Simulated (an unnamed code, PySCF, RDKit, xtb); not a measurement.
# Which structure has the formula CuGeO+?, part 2 of 2

Given the formula CuGeO+ (charge +1) and nothing else, which arrangement of the atoms is the most stable in the gas at 298.15 K, and what are its properties?

xtb, the unnamed code and PySCF; isolated molecules. Earlier steps stand in the parts before.

**14. Electronic excitations (TD-CAM-B3LYP/def2-SVPD)**

An in-house driver calls PySCF's response routines at TD-CAM-B3LYP/def2-SVPD; it has no typed input.

The log of the run:

```text
coarse grid: 20040 points
cycle   1  E = -3791.8338679958  dE = -4.286e-01  |g| = 1.509e+00  |ddm| = 3.575e+00
cycle   2  E = -3790.7617248985  dE =  1.072e+00  |g| = 2.746e+00  |ddm| = 5.030e+00
cycle   3  E = -3792.1096235604  dE = -1.348e+00  |g| = 6.241e-01  |ddm| = 2.741e+00
cycle   4  E = -3792.1780981076  dE = -6.847e-02  |g| = 1.111e-01  |ddm| = 7.832e-01
cycle   5  E = -3792.1800645803  dE = -1.966e-03  |g| = 3.718e-02  |ddm| = 2.044e-01
cycle   6  E = -3792.1802524380  dE = -1.879e-04  |g| = 7.533e-03  |ddm| = 3.231e-02
cycle   7  E = -3792.1802919795  dE = -3.954e-05  |g| = 4.438e-03  |ddm| = 2.240e-02
cycle   8  E = -3792.1803035197  dE = -1.154e-05  |g| = 1.083e-03  |ddm| = 2.238e-02
cycle   9  E = -3792.1803050847  dE = -1.565e-06  |g| = 3.138e-04  |ddm| = 1.010e-02
final grid: 37288 points
cycle  10  E = -3792.1802651555  dE = -9.514e-08  |g| = 2.507e-04  |ddm| = 2.278e-03
cycle  11  E = -3792.1802651644  dE = -8.916e-09  |g| = 4.730e-04  |ddm| = 8.003e-04
cycle  12  E = -3792.1802651990  dE = -3.459e-08  |g| = 7.454e-05  |ddm| = 6.330e-04
cycle  13  E = -3792.1802652085  dE = -9.480e-09  |g| = 4.995e-05  |ddm| = 7.684e-04
cycle  14  E = -3792.1802652101  dE = -1.641e-09  |g| = 3.094e-05  |ddm| = 2.633e-04
cycle  15  E = -3792.1802652104  dE = -2.792e-10  |g| = 5.288e-06  |ddm| = 1.250e-04
converged SCF energy = -3792.1802652104

Static polarisability (au): isotropic 38.376, principal 30.869 30.869 53.391

Singlet excitations
state   eV       nm        f      main configurations
  1   3.0994    400.0   0.00625   H->L 0.95
  2   3.1565    392.8   0.00429   H-1->L 0.59, H-2->L 0.36
  3   3.1565    392.8   0.00429   H-2->L 0.59, H-1->L 0.36
  4   3.2439    382.2   0.00000   H-3->L 0.97
  5   3.2439    382.2   0.00000   H-4->L 0.97
  6   4.8698    254.6   0.00455   H->L+1 0.97
  7   4.8698    254.6   0.00455   H->L+2 0.97
  8   4.9102    252.5   0.00000   H-2->L+1 0.24, H-1->L+2 0.24, H-1->L+1 0.20

Triplet excitations (Tamm-Dancoff, eV): 2.3831 2.7277 2.7277
```

The roots found:

```tsv
excited state	energy (eV)	strength
1	3.099	0.0063
2	3.156	0.0043
3	3.156	0.0043
4	3.244	0.0000
5	3.244	0.0000
6	4.870	0.0046
7	4.870	0.0046
8	4.910	0.0000
```

**15. NMR shieldings (GIAO PBE0/pcSseg-1)**

An in-house driver calls PySCF's response routines at GIAO PBE0/pcSseg-1; it has no typed input.

The log of the run:

```text
coarse grid: 20040 points
cycle   1  E = -3788.3759498149  dE =  2.324e+00  |g| = 5.681e+00  |ddm| = 2.568e+00
cycle   2  E = -3773.4088944925  dE =  1.497e+01  |g| = 1.097e+01  |ddm| = 7.827e+00
cycle   3  E = -3790.5414377857  dE = -1.713e+01  |g| = 3.039e+00  |ddm| = 7.385e+00
cycle   4  E = -3788.1905814624  dE =  2.351e+00  |g| = 3.406e+00  |ddm| = 2.927e+00
cycle   5  E = -3791.3798948369  dE = -3.189e+00  |g| = 8.110e-01  |ddm| = 2.511e+00
cycle   6  E = -3791.4856553250  dE = -1.058e-01  |g| = 6.615e-01  |ddm| = 1.133e+00
cycle   7  E = -3791.5362433056  dE = -5.059e-02  |g| = 1.707e-01  |ddm| = 3.697e-01
cycle   8  E = -3791.5408619052  dE = -4.619e-03  |g| = 4.265e-02  |ddm| = 1.465e-01
cycle   9  E = -3791.5412129070  dE = -3.510e-04  |g| = 1.609e-02  |ddm| = 2.645e-02
cycle  10  E = -3791.5412520458  dE = -3.914e-05  |g| = 3.323e-03  |ddm| = 7.424e-03
cycle  11  E = -3791.5412540282  dE = -1.982e-06  |g| = 4.630e-04  |ddm| = 1.546e-03
final grid: 37288 points
cycle  12  E = -3791.5412494685  dE =  1.445e-07  |g| = 1.129e-03  |ddm| = 7.659e-04
cycle  13  E = -3791.5412485252  dE =  9.432e-07  |g| = 2.765e-03  |ddm| = 1.676e-03
cycle  14  E = -3791.5412496504  dE = -1.125e-06  |g| = 1.044e-04  |ddm| = 1.200e-03
cycle  15  E = -3791.5412496513  dE = -9.031e-10  |g| = 4.129e-05  |ddm| = 5.174e-05
cycle  16  E = -3791.5412496515  dE = -2.092e-10  |g| = 1.114e-05  |ddm| = 2.179e-05
converged SCF energy = -3791.5412496515

GIAO shielding tensors (ppm)
atom      isotropic    diamagn.    paramagn.     s11        s22        s33       span
  0 Cu    1504.445    2401.928    -897.483   1052.877   1052.877   2407.581   1354.704
  1 Ge    1351.593    2754.443   -1402.850    648.159    648.159   2758.461   2110.302
  2 O       -1.485     399.560    -401.046   -215.920   -215.920    427.385    643.305
```

Isotropic shieldings, averaged over atoms that the bond graph makes equivalent (absolute, not shifts):

```tsv
atoms	shielding (ppm)
Cu1	1504.4
Ge2	1351.6
O3	-1.5
```

**16. One electron fewer at the same geometry (PBE0/def2-TZVPD)**

Input file input.yaml:

```yaml
basis:
  gaussian:
    orbitals: def2-TZVPD
crystal:
  periodic: [false, false, false]
  atoms:
    - {symbol: Cu, position_ang: [0.000000, 0.000000, -1.764369]}
    - {symbol: Ge, position_ang: [0.000000, 0.000000, 1.711432]}
    - {symbol: O, position_ang: [0.000000, 0.000000, 0.052938]}
total_charge: 2
magnetization:
  spin_polarized: true
  initial_magnetization: 1
hamiltonian:
  xc: pbe0
```

Launch:

```sh
$ dft run input.yaml --threads 2 --pin off --max-ram 4350MiB --events-out events.jsonl --progress --plain --runs-dir runs
```

The log of the run:

```text
Warning: RAYON_NUM_THREADS=2 ignored (pool sized by the plan → 2); use --threads N
[... 2 set-up lines as earlier in the session ...]
  parameter a = 0.25
  parameter kappa = 0.804
  parameter beta = 0.06672455060314922
  exchange = (1 - a)*pbe_x(kappa = kappa, mu = beta*pi^2/3) + a*exact_x
  correlation = pbe_c(beta = beta)
1158 factors; their error is unknown
mean field evaluation 1: about -103095.6668 eV, gradient 1.8e2 eV
mean field evaluation 2: about -101345.0603 eV, gradient 5.1e2 eV
mean field evaluation 4: about -103149.9036 eV, gradient 8.2e1 eV
mean field evaluation 8: about -103169.3584 eV, gradient 6.6e0 eV
mean field evaluation 16: about -103169.8062 eV, gradient 4.2e-2 eV
mean field evaluation 32: about -103169.7929 eV, gradient 1.8e0 eV
mean field -103169.80617716 eV, -3791.4204460043 hartree, gradient 1.7e-5 eV, S^2 0.752575; 2 other end points of the search recorded, 0 dependent functions left out
reference -103169.80621014 eV, -3791.4204472163 hartree; 34, 33 occupied and 108, 109 virtual orbitals, 1158 factors
Total energy: -103169.80621014 eV, -3791.4204472163 hartree
```

It took 15 s on 2 threads of Intel Xeon Platinum 8259CL at 2.50GHz (Skylake/Cascade Lake), shared host; peak memory 0.77 GiB.

Difference from the parent: 15.11 eV.

**17. One electron more at the same geometry (PBE0/def2-TZVPD)**

Edit input.yaml of step 16 so:

```diff
@@ -1,4 +1 @@
-basis:
-  gaussian:
-    orbitals: def2-TZVPD
 crystal:
@@ -9,3 +6,5 @@
     - {symbol: O, position_ang: [0.000000, 0.000000, 0.052938]}
-total_charge: 2
+basis:
+  gaussian:
+    orbitals: def2-TZVPD
 magnetization:
@@ -14,2 +13,4 @@
 hamiltonian:
-  xc: pbe0
+  xc: {name: PBE0}
+scf:
+  lower_state_search: "off"
```

Launch:

```sh
$ dft run input.yaml --threads 2 --pin off --max-ram 4350MiB --events-out events.jsonl --progress --plain --runs-dir runs
```

The log of the run, cut to the lines that bear on the results:

```text
Warning: RAYON_NUM_THREADS=2 ignored (pool sized by the plan → 2); use --threads N
[... 2 set-up lines as earlier in the session ...]
[...]
1158 factors; their error is unknown
[...]
mean field -103190.36024535 eV, -3792.1757940782 hartree, gradient 8.5e-7 eV, S^2 0.760071; 0 other end points of the search recorded, 0 dependent functions left out
reference -103190.36027506 eV, -3792.1757951702 hartree; 35, 34 occupied and 107, 108 virtual orbitals, 1158 factors
Total energy: -103190.36027506 eV, -3792.1757951702 hartree
Checks for a lower state left out: stability, starts, cluster_reference, orbital_swaps, neighbouring_geometries, increment
```

Run time: 6.9 s. Hardware: 2 threads of Intel Xeon Platinum 8259CL at 2.50GHz (Skylake/Cascade Lake), shared host; peak memory 0.51 GiB.

Parent less the species with the added electron: 5.44 eV.

**18. The triplet at the same geometry (PBE0/def2-TZVPD)**

Input file input.yaml:

```yaml
basis:
  gaussian: {orbitals: def2-TZVPD}
crystal:
  periodic: [false, false, false]
  atoms:
    - {symbol: Cu, position_ang: [0.000000, 0.000000, -1.764369]}
    - {symbol: Ge, position_ang: [0.000000, 0.000000, 1.711432]}
    - {symbol: O, position_ang: [0.000000, 0.000000, 0.052938]}
total_charge: 1
magnetization: {spin_polarized: true, initial_magnetization: 2}
hamiltonian: {xc: pbe0}
```

Launch:

```sh
$ dft run input.yaml --threads 2 --pin off --max-ram 4350MiB --events-out events.jsonl --progress --plain --runs-dir runs
```

The log of the run, cut to the lines that bear on the results:

```text
Warning: RAYON_NUM_THREADS=2 ignored (pool sized by the plan → 2); use --threads N
[... 7 set-up lines as earlier in the session ...]
1158 factors; their error is unknown
mean field evaluation 1: about -103133.2261 eV, gradient 1.3e2 eV
mean field evaluation 2: about -101445.8353 eV, gradient 4.8e2 eV
mean field evaluation 4: about -103158.1707 eV, gradient 9.3e1 eV
mean field evaluation 8: about -103181.8092 eV, gradient 7.1e0 eV
mean field evaluation 16: about -103182.2826 eV, gradient 3.2e-3 eV
mean field evaluation 32: about -103182.0457 eV, gradient 4.8e0 eV
mean field -103182.28261602 eV, -3791.8789466756 hartree, gradient 2.1e-5 eV, S^2 2.001628; 2 other end points of the search recorded, 0 dependent functions left out
reference -103182.28265560 eV, -3791.8789481300 hartree; 35, 33 occupied and 107, 109 virtual orbitals, 1158 factors
Total energy: -103182.28265560 eV, -3791.8789481300 hartree
```

Run time: 16 s. Hardware: 2 threads of Intel Xeon Platinum 8259CL at 2.50GHz (Skylake/Cascade Lake), shared host; peak memory 0.78 GiB.

It lies 2.63 eV above the singlet.

**19. Stability of the closed-shell solution (PBE0/def2-SVP)**

Input file input.py:

```python
from pyscf import gto, dft

molecule = gto.M(
    atom=[
    ('Cu', (0.000000, 0.000000, -1.764369)),
    ('Ge', (0.000000, 0.000000, 1.711432)),
    ('O', (0.000000, 0.000000, 0.052938)),
],
    charge=1,
    max_memory=3100,
    basis='def2-svp',
    verbose=3,
)

ks = dft.RKS(molecule, xc='pbe0')
ks = ks.density_fit(auxbasis='def2-universal-jkfit')
ks.max_cycle = 100
ks.grids.level = 3
ks.kernel()
if not ks.converged:
    ks = ks.newton().run(ks.mo_coeff, ks.mo_occ)

e_final = ks.e_tot
print('E(%s) = %.9f' % ('PBE0', e_final))
mo_i, mo_e, stable_i, stable_e = ks.stability(internal=True, external=True, return_status=True)
print('stable: internal', stable_i, 'external', stable_e)
```

Launch:

```sh
$ OMP_NUM_THREADS=2 python input.py
```

The log of the run:

```text
converged SCF energy = -3791.38124435894
E(PBE0) = -3791.381244359
<class 'pyscf.df.df_jk.DFRKS'> wavefunction is stable in the internal stability analysis
<class 'pyscf.df.df_jk.DFRKS'> wavefunction is stable in the real -> complex stability analysis
<class 'pyscf.df.df_jk.DFRKS'> wavefunction is stable in the RHF/RKS -> UHF/UKS stability analysis
stable: internal True external True
```

**20. Results**

What follows sums up all 2 parts.

| quantity | value |
| --- | --- |
| lowest structure found | [Cu][O+]=[Ge], singlet, C∞v |
| next finalist | [O]=[Ge+][Cu], singlet, 36.0 kcal/mol higher in G |
| share at equilibrium, among the finalists | 100.0 % |
| funnel | 6 starts, 3 minima at GFN2-xTB, 5 screening runs, 3 relaxed, 3 ranked |
| harmonic wavenumbers, lowest and highest (r2SCAN-D4/def2-TZVP) | 109 and 1008 cm⁻¹ |
| rotational constants, same geometry | 0.04117 cm⁻¹ |
| HOMO energy (PBE0/def2-TZVPD) | -12.59 eV |
| LUMO energy (PBE0/def2-TZVPD) | -7.13 eV |
| HOMO–LUMO gap (PBE0/def2-TZVPD) | 5.46 eV |
| lowest excitation (TD-CAM-B3LYP/def2-SVPD) | 3.10 eV (f = 0.006) |
| lowest triplet excitation, same level, Tamm-Dancoff | 2.38 eV |
| vertical ionisation energy | 15.11 eV |
| vertical recombination energy (electron added) | 5.44 eV |
| vertical triplet less singlet | +2.63 eV |

In words: The search ends on `[Cu][O+]=[Ge]`. Among the finalists first place is clear (36.0 kcal/mol); structures outside the list aren't covered. r2SCAN-D4/def2-SVP, r2SCAN-D4/def2-TZVP, HF/def2-TZVPP and MP2/def2-TZVPP already put its bonding pattern lowest among the structures in one piece. A large T1 diagnostic among the finalists warns that one reference determinant may not suffice. It concerns: the winner; the finalist [O]=[Ge+][Cu] (singlet). Lowest found is not proven lowest: the search is finite, and each finalist counts with one conformer.
